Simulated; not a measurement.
# C3H9BO3: relaxing the atoms and harmonic vibrations, part 2 of 3

Aim: for C3H9BO3, 3 runs in a chain (relaxing the atoms and harmonic vibrations).

DFT PBE+D3(BJ), Gaussian basis def2-SVP, and further levels as typed in the inputs.

## 3. Relaxing the atoms: B3LYP+D3(BJ), Gaussian basis def2-TZVP

It takes the final geometry of step 2.

The input, input.yaml:

```yaml
relax:
  f_tol: 0.001
  max_steps: 200
crystal:
  periodic: [false, false, false]
  atoms:
    - { symbol: C, position_ang: [0.38423263, -2.37513376, 0.39805598] }
    - { symbol: O, position_ang: [-0.47892659, -1.27455745, 0.17801267] }
    - { symbol: B, position_ang: [0.00044938, -0.00302135, -0.01897799] }
    - { symbol: O, position_ang: [-0.87392961, 1.03878321, -0.20736126] }
    - { symbol: C, position_ang: [-2.27720754, 0.85041692, -0.19840326] }
    - { symbol: O, position_ang: [1.35380719, 0.22884854, -0.01391971] }
    - { symbol: C, position_ang: [1.89271848, 1.5262229, -0.19042188] }
    - { symbol: H, position_ang: [0.40092676, -3.03386991, -0.49749794] }
    - { symbol: H, position_ang: [0.0023668, -2.9708569, 1.2535132] }
    - { symbol: H, position_ang: [1.42283488, -2.05169848, 0.61608132] }
    - { symbol: H, position_ang: [-2.68394285, 0.95339642, -1.22804675] }
    - { symbol: H, position_ang: [-2.74496026, 1.63399874, 0.43385293] }
    - { symbol: H, position_ang: [-2.5599599, -0.14833205, 0.19323729] }
    - { symbol: H, position_ang: [2.37169348, 1.60885963, -1.19038688] }
    - { symbol: H, position_ang: [2.67389379, 1.70304159, 0.578394] }
    - { symbol: H, position_ang: [1.11600335, 2.31390295, -0.10613373] }
basis:
  gaussian: { orbitals: def2-TZVP }
hamiltonian:
  xc: { name: B3LYP }
  dispersion: d3bj
```

Started as:

```sh
$ dft run input.yaml --threads 2 --pin off --max-ram 6144MiB --backend cpu --events-out ev --progress --plain --runs-dir out
```

What it wrote:

```text
Warning: RAYON_NUM_THREADS=2 ignored (pool sized by the plan → 2); use --threads N
The last accepted step is kept in <dir> (removed where the run ends without a failure and the disk answers)
Engine: dft, x86_64-unknown-linux-gnu
Functional definition: B3LYP
  parameter a0 = 0.2
  parameter ax = 0.72
  parameter ac = 0.81
  exchange = (1 - a0 - ax)*slater_x + ax*b88_x + a0*exact_x
  correlation = (1 - ac)*vwn_rpa_c + ac*lyp_c
1558 factors; their error is unknown
mean field evaluation 1: about -10070.0782 eV, gradient 8.3e1 eV
mean field evaluation 2: about -10059.5119 eV, gradient 1.1e2 eV
mean field evaluation 4: about -10082.9877 eV, gradient 4.5e0 eV
mean field evaluation 8: about -10083.0287 eV, gradient 3.2e-2 eV
mean field evaluation 16: about -10083.0159 eV, gradient 7.4e-5 eV
mean field -10083.01591056 eV, -370.5440001993 hartree, gradient 3.1e-5 eV, S^2 0.000000; 0 other end points of the search recorded, 0 dependent functions left out
the calculation of the forces begins
reference -10083.01624821 eV, -370.5440126078 hartree; 28, 28 occupied and 243, 243 virtual orbitals, 1558 factors
relax step   1: F+E_penalty+E_count = -10083.47823866 eV  Δ(F+E_penalty+E_count) = +0.000e0 eV  max|allowed force component| = 8.132e-1 eV/Å  Δτ_max = 0.0000 Å  (28 SCF iters, accepted)
these checks for a lower state are left out or cut short: starts, cluster_reference, orbital_swaps, neighbouring_geometries, increment
1558 factors; their error is unknown
mean field -10083.07049490 eV, -370.5460061369 hartree, gradient 7.9e-6 eV, S^2 0.000000; 0 other end points of the search recorded, 0 dependent functions left out
the calculation of the forces begins
reference -10083.07082900 eV, -370.5460184147 hartree; 28, 28 occupied and 243, 243 virtual orbitals, 1558 factors
relax step   2: F+E_penalty+E_count = -10083.53384347 eV  Δ(F+E_penalty+E_count) = -5.560e-2 eV  max|allowed force component| = 3.568e-1 eV/Å  Δτ_max = 0.0200 Å  (31 SCF iters, accepted)
these checks for a lower state are left out or cut short: starts, cluster_reference, orbital_swaps, neighbouring_geometries, increment
1558 factors; their error is unknown
mean field evaluation 32: about -10083.0770 eV, gradient 8.0e-6 eV
mean field -10083.07697687 eV, -370.5462443449 hartree, gradient 8.0e-6 eV, S^2 0.000000; 0 other end points of the search recorded, 0 dependent functions left out
the calculation of the forces begins
reference -10083.07730905 eV, -370.5462565523 hartree; 28, 28 occupied and 243, 243 virtual orbitals, 1558 factors
relax step   3: F+E_penalty+E_count = -10083.54065551 eV  Δ(F+E_penalty+E_count) = -6.812e-3 eV  max|allowed force component| = 1.007e-1 eV/Å  Δτ_max = 0.0101 Å  (31 SCF iters, accepted)
[... from here on, the SCF cycles and remarks between the steps are left out ...]
relax step   4: F+E_penalty+E_count = -10083.54128208 eV  Δ(F+E_penalty+E_count) = -6.266e-4 eV  max|allowed force component| = 9.553e-2 eV/Å  Δτ_max = 0.0163 Å  (31 SCF iters, accepted)
relax step   5: F+E_penalty+E_count = -10083.54163229 eV  Δ(F+E_penalty+E_count) = -3.502e-4 eV  max|allowed force component| = 3.030e-2 eV/Å  Δτ_max = 0.0049 Å  (32 SCF iters, accepted)
relax step   6: F+E_penalty+E_count = -10083.54227438 eV  Δ(F+E_penalty+E_count) = -6.421e-4 eV  max|allowed force component| = 2.498e-2 eV/Å  Δτ_max = 0.0264 Å  (30 SCF iters, accepted)
relax step   7: F+E_penalty+E_count = -10083.50924281 eV  Δ(F+E_penalty+E_count) = +3.303e-2 eV  max|allowed force component| = 4.826e-1 eV/Å  Δτ_max = 0.1928 Å  (28 SCF iters, rejected (line search))
relax step   8: F+E_penalty+E_count = -10083.54346235 eV  Δ(F+E_penalty+E_count) = -1.188e-3 eV  max|allowed force component| = 5.635e-2 eV/Å  Δτ_max = 0.0541 Å  (29 SCF iters, accepted)
relax step   9: F+E_penalty+E_count = -10083.54123529 eV  Δ(F+E_penalty+E_count) = +2.227e-3 eV  max|allowed force component| = 2.052e-1 eV/Å  Δτ_max = 0.0994 Å  (28 SCF iters, rejected (line search))
relax step  10: F+E_penalty+E_count = -10083.54035559 eV  Δ(F+E_penalty+E_count) = +3.107e-3 eV  max|allowed force component| = 2.185e-1 eV/Å  Δτ_max = 0.0497 Å  (30 SCF iters, rejected (line search))
relax step  11: F+E_penalty+E_count = -10083.54484571 eV  Δ(F+E_penalty+E_count) = -1.383e-3 eV  max|allowed force component| = 2.589e-2 eV/Å  Δτ_max = 0.0243 Å  (30 SCF iters, accepted)
relax step  12: F+E_penalty+E_count = -10083.54593806 eV  Δ(F+E_penalty+E_count) = -1.092e-3 eV  max|allowed force component| = 1.201e-1 eV/Å  Δτ_max = 0.0488 Å  (29 SCF iters, accepted)
relax step  13: F+E_penalty+E_count = -10083.54415281 eV  Δ(F+E_penalty+E_count) = +1.785e-3 eV  max|allowed force component| = 2.075e-1 eV/Å  Δτ_max = 0.0743 Å  (29 SCF iters, rejected (line search))
relax step  14: F+E_penalty+E_count = -10083.54727358 eV  Δ(F+E_penalty+E_count) = -1.336e-3 eV  max|allowed force component| = 1.038e-1 eV/Å  Δτ_max = 0.0371 Å  (30 SCF iters, accepted)
relax step  15: F+E_penalty+E_count = -10083.54979682 eV  Δ(F+E_penalty+E_count) = -2.523e-3 eV  max|allowed force component| = 2.666e-2 eV/Å  Δτ_max = 0.0375 Å  (29 SCF iters, accepted)
relax step  16: F+E_penalty+E_count = -10083.55188829 eV  Δ(F+E_penalty+E_count) = -2.091e-3 eV  max|allowed force component| = 5.621e-2 eV/Å  Δτ_max = 0.0549 Å  (29 SCF iters, accepted)
relax step  17: F+E_penalty+E_count = -10083.55260371 eV  Δ(F+E_penalty+E_count) = -7.154e-4 eV  max|allowed force component| = 1.127e-1 eV/Å  Δτ_max = 0.0519 Å  (29 SCF iters, accepted)
relax step  18: F+E_penalty+E_count = -10083.55448941 eV  Δ(F+E_penalty+E_count) = -1.886e-3 eV  max|allowed force component| = 7.873e-2 eV/Å  Δτ_max = 0.0121 Å  (31 SCF iters, accepted)
relax step  19: F+E_penalty+E_count = -10083.55827824 eV  Δ(F+E_penalty+E_count) = -3.789e-3 eV  max|allowed force component| = 4.725e-2 eV/Å  Δτ_max = 0.0644 Å  (30 SCF iters, accepted)
relax step  20: F+E_penalty+E_count = -10083.52482804 eV  Δ(F+E_penalty+E_count) = +3.345e-2 eV  max|allowed force component| = 5.293e-1 eV/Å  Δτ_max = 0.1971 Å  (35 SCF iters, rejected (line search))
relax step  21: F+E_penalty+E_count = -10083.55377784 eV  Δ(F+E_penalty+E_count) = +4.500e-3 eV  max|allowed force component| = 2.585e-1 eV/Å  Δτ_max = 0.0499 Å  (30 SCF iters, rejected (line search))
relax step  22: F+E_penalty+E_count = -10083.55956641 eV  Δ(F+E_penalty+E_count) = -1.288e-3 eV  max|allowed force component| = 2.387e-2 eV/Å  Δτ_max = 0.0250 Å  (30 SCF iters, accepted)
relax step  23: F+E_penalty+E_count = -10083.56075136 eV  Δ(F+E_penalty+E_count) = -1.185e-3 eV  max|allowed force component| = 1.506e-1 eV/Å  Δτ_max = 0.0976 Å  (28 SCF iters, accepted)
relax step  24: F+E_penalty+E_count = -10083.56388906 eV  Δ(F+E_penalty+E_count) = -3.138e-3 eV  max|allowed force component| = 3.246e-2 eV/Å  Δτ_max = 0.0071 Å  (32 SCF iters, accepted)
relax step  25: F+E_penalty+E_count = -10083.56574156 eV  Δ(F+E_penalty+E_count) = -1.852e-3 eV  max|allowed force component| = 1.068e-2 eV/Å  Δτ_max = 0.0446 Å  (30 SCF iters, accepted)
relax step  26: F+E_penalty+E_count = -10083.52946400 eV  Δ(F+E_penalty+E_count) = +3.628e-2 eV  max|allowed force component| = 5.070e-1 eV/Å  Δτ_max = 0.1952 Å  (35 SCF iters, rejected (line search))
relax step  27: F+E_penalty+E_count = -10083.56573284 eV  Δ(F+E_penalty+E_count) = +8.719e-6 eV  max|allowed force component| = 3.910e-2 eV/Å  Δτ_max = 0.0018 Å  (32 SCF iters, rejected (line search))
relax step  28: F+E_penalty+E_count = -10083.56577754 eV  Δ(F+E_penalty+E_count) = -3.598e-5 eV  max|allowed force component| = 4.634e-3 eV/Å  Δτ_max = 0.0009 Å  (32 SCF iters, accepted)
relax step  29: F+E_penalty+E_count = -10083.56707562 eV  Δ(F+E_penalty+E_count) = -1.298e-3 eV  max|allowed force component| = 3.815e-3 eV/Å  Δτ_max = 0.0378 Å  (29 SCF iters, accepted)
relax step  30: F+E_penalty+E_count = -10083.55572633 eV  Δ(F+E_penalty+E_count) = +1.135e-2 eV  max|allowed force component| = 3.166e-1 eV/Å  Δτ_max = 0.1472 Å  (29 SCF iters, rejected (line search))
relax step  31: F+E_penalty+E_count = -10083.56801436 eV  Δ(F+E_penalty+E_count) = -9.387e-4 eV  max|allowed force component| = 4.251e-2 eV/Å  Δτ_max = 0.0343 Å  (30 SCF iters, accepted)
relax step  32: F+E_penalty+E_count = -10083.56864382 eV  Δ(F+E_penalty+E_count) = -6.295e-4 eV  max|allowed force component| = 8.618e-2 eV/Å  Δτ_max = 0.0732 Å  (29 SCF iters, accepted)
relax step  33: F+E_penalty+E_count = -10083.56933388 eV  Δ(F+E_penalty+E_count) = -6.901e-4 eV  max|allowed force component| = 7.515e-2 eV/Å  Δτ_max = 0.0084 Å  (32 SCF iters, accepted)
relax step  34: F+E_penalty+E_count = -10083.57003995 eV  Δ(F+E_penalty+E_count) = -7.061e-4 eV  max|allowed force component| = 2.266e-3 eV/Å  Δτ_max = 0.0202 Å  (31 SCF iters, accepted)
relax step  35: F+E_penalty+E_count = -10083.57050545 eV  Δ(F+E_penalty+E_count) = -4.655e-4 eV  max|allowed force component| = 3.013e-2 eV/Å  Δτ_max = 0.0435 Å  (29 SCF iters, accepted)
relax step  36: F+E_penalty+E_count = -10083.57072680 eV  Δ(F+E_penalty+E_count) = -2.214e-4 eV  max|allowed force component| = 3.151e-2 eV/Å  Δτ_max = 0.0233 Å  (30 SCF iters, accepted)
relax step  37: F+E_penalty+E_count = -10083.57092830 eV  Δ(F+E_penalty+E_count) = -2.015e-4 eV  max|allowed force component| = 2.070e-2 eV/Å  Δτ_max = 0.0193 Å  (30 SCF iters, accepted)
relax step  38: F+E_penalty+E_count = -10083.57101549 eV  Δ(F+E_penalty+E_count) = -8.719e-5 eV  max|allowed force component| = 9.063e-3 eV/Å  Δτ_max = 0.0158 Å  (31 SCF iters, accepted)
relax step  39: F+E_penalty+E_count = -10083.57103681 eV  Δ(F+E_penalty+E_count) = -2.132e-5 eV  max|allowed force component| = 2.396e-3 eV/Å  Δτ_max = 0.0112 Å  (31 SCF iters, accepted)
relax step  40: F+E_penalty+E_count = -10083.57102653 eV  Δ(F+E_penalty+E_count) = +1.028e-5 eV  max|allowed force component| = 1.852e-2 eV/Å  Δτ_max = 0.0023 Å  (32 SCF iters, rejected (line search))
relax step  41: F+E_penalty+E_count = -10083.57103739 eV  Δ(F+E_penalty+E_count) = -5.820e-7 eV  max|allowed force component| = 2.576e-3 eV/Å  Δτ_max = 0.0011 Å  (32 SCF iters, accepted)
these checks for a lower state are left out or cut short: starts, cluster_reference, orbital_swaps, neighbouring_geometries, increment
1558 factors; their error is unknown
mean field -10083.10322373 eV, -370.5472088993 hartree, gradient 7.9e-6 eV, S^2 0.000000; 0 other end points of the search recorded, 0 dependent functions left out
the calculation of the forces begins
reference -10083.10355823 eV, -370.5472211919 hartree; 28, 28 occupied and 243, 243 virtual orbitals, 1558 factors
relax step  42: F+E_penalty+E_count = -10083.57103855 eV  Δ(F+E_penalty+E_count) = -1.156e-6 eV  max|allowed force component| = 4.896e-4 eV/Å  Δτ_max = 0.0018 Å  (32 SCF iters, accepted)
1558 factors; their error is unknown
mean field evaluation 320: about -10083.1110 eV, gradient 1.8e-1 eV
mean field -10083.10322373 eV, -370.5472088993 hartree, gradient 7.9e-6 eV, S^2 0.000000; 1 other end points of the search recorded, 0 dependent functions left out
the calculation of the forces begins
reference -10083.10355823 eV, -370.5472211919 hartree; 28, 28 occupied and 243, 243 virtual orbitals, 1558 factors
Total energy: -10083.57137305 eV, -370.5644130694 hartree
Atom 0 at     0.383808    -2.359640     0.392467 Å, force    -0.000296     0.000184     0.000083 eV/Å
Atom 1 at    -0.494176    -1.259174     0.189575 Å, force     0.000490    -0.000147     0.000047 eV/Å
Atom 2 at     0.000038    -0.000042     0.000089 Å, force    -0.000265    -0.000052    -0.000086 eV/Å
Atom 3 at    -0.855077     1.047242    -0.193662 Å, force    -0.000310    -0.000234     0.000009 eV/Å
Atom 4 at    -2.262536     0.842299    -0.200759 Å, force     0.000260     0.000165     0.000132 eV/Å
Atom 5 at     1.349358     0.211841     0.004326 Å, force     0.000104     0.000411    -0.000079 eV/Å
Atom 6 at     1.878730     1.517345    -0.191743 Å, force     0.000013    -0.000288     0.000176 eV/Å
Atom 7 at     1.045863    -2.496748    -0.464719 Å, force    -0.000078    -0.000057     0.000130 eV/Å
Atom 8 at    -0.232569    -3.248361     0.518796 Å, force     0.000156     0.000082    -0.000058 eV/Å
Atom 9 at     0.996350    -2.213799     1.284322 Å, force    -0.000077    -0.000066    -0.000156 eV/Å
Atom 10 at    -2.554894     0.153495    -0.995719 Å, force    -0.000030     0.000128     0.000094 eV/Å
Atom 11 at    -2.731214     1.810336    -0.370910 Å, force     0.000004    -0.000191    -0.000016 eV/Å
Atom 12 at    -2.604943     0.436707     0.753257 Å, force     0.000009     0.000054    -0.000186 eV/Å
Atom 13 at     1.583669     1.918706    -1.163203 Å, force     0.000103    -0.000010     0.000139 eV/Å
Atom 14 at     2.963865     1.438157    -0.147939 Å, force    -0.000172     0.000087    -0.000060 eV/Å
Atom 15 at     1.533727     2.201639     0.585819 Å, force     0.000091    -0.000066    -0.000167 eV/Å
Dipole moment:    -0.000026     0.000004    -0.000050 e Å
```

Run time: 17 min. Hardware: 2 threads of Intel Xeon at 2.50GHz (Skylake/Cascade Lake), shared host; peak memory 0.89 GiB.

The steps of the relaxation:

```
step  E - E(step 1) (eV)  largest force component (eV/Å)
   1              0.0000                          0.8132
   2             -0.0556                          0.3568
   3             -0.0624                          0.1007
   4             -0.0630                          0.0955
   5             -0.0634                          0.0303
   6             -0.0640                          0.0250
   7             -0.0310                          0.4826
   8             -0.0652                          0.0563
   9             -0.0630                          0.2052
  10             -0.0621                          0.2185
  11             -0.0666                          0.0259
  12             -0.0677                          0.1201
  13             -0.0659                          0.2075
  14             -0.0690                          0.1038
  15             -0.0716                          0.0267
  16             -0.0736                          0.0562
  17             -0.0744                          0.1127
  18             -0.0763                          0.0787
  19             -0.0800                          0.0473
  20             -0.0466                          0.5293
  21             -0.0755                          0.2585
  22             -0.0813                          0.0239
  23             -0.0825                          0.1506
  24             -0.0856                          0.0325
  25             -0.0875                          0.0107
  26             -0.0512                          0.5070
  27             -0.0875                          0.0391
  28             -0.0875                          0.0046
  29             -0.0888                          0.0038
  30             -0.0775                          0.3166
  31             -0.0898                          0.0425
  32             -0.0904                          0.0862
  33             -0.0911                          0.0752
  34             -0.0918                          0.0023
  35             -0.0923                          0.0301
  36             -0.0925                          0.0315
  37             -0.0927                          0.0207
  38             -0.0928                          0.0091
  39             -0.0928                          0.0024
  40             -0.0928                          0.0185
  41             -0.0928                          0.0026
  42             -0.0928                          0.0005
```

Step 1 is the start. Steps 7, 9, 10, 13, 20, 21, 26, 27 and more were tried and not accepted.

Before: Bond lengths (14 of 15 bonds, heavy atoms first): C1–O2 1.416 Å, O2–B3 1.373 Å, B3–O4 1.373 Å, O4–C5 1.416 Å, B3–O6 1.373 Å, O6–C7 1.416 Å, C1–H8 1.112 Å, C1–H9 1.110 Å, C1–H10 1.109 Å, C5–H11 1.112 Å, C5–H12 1.110 Å, C5–H13 1.109 Å, C7–H14 1.112 Å, C7–H15 1.110 Å. Angles (14 of 24 angles, heavy atoms first): C1–O2–B3 122.0°, O2–B3–O4 120.0°, O2–B3–O6 120.0°, O4–B3–O6 120.0°, B3–O4–C5 122.0°, B3–O6–C7 122.0°, O2–C1–H8 110.2°, O2–C1–H9 109.1°, O2–C1–H10 112.0°, O4–C5–H11 110.1°, O4–C5–H12 109.1°, O4–C5–H13 112.0°, O6–C7–H14 110.1°, O6–C7–H15 109.1°.

After: Bond lengths (14 of 15 bonds, heavy atoms first): C1–O2 1.422 Å, O2–B3 1.366 Å, B3–O4 1.366 Å, O4–C5 1.422 Å, B3–O6 1.366 Å, O6–C7 1.422 Å, C1–H8 1.092 Å, C1–H9 1.089 Å, C1–H10 1.092 Å, C5–H11 1.092 Å, C5–H12 1.089 Å, C5–H13 1.092 Å, C7–H14 1.092 Å, C7–H15 1.089 Å. Angles (14 of 24 angles, heavy atoms first): C1–O2–B3 120.6°, O2–B3–O4 120.0°, O2–B3–O6 120.0°, O4–B3–O6 120.0°, B3–O4–C5 120.6°, B3–O6–C7 120.6°, O2–C1–H8 111.1°, O2–C1–H9 107.4°, O2–C1–H10 111.1°, O4–C5–H11 111.1°, O4–C5–H12 107.4°, O4–C5–H13 111.1°, O6–C7–H14 111.1°, O6–C7–H15 107.4°.

[end of part 2 of 3]
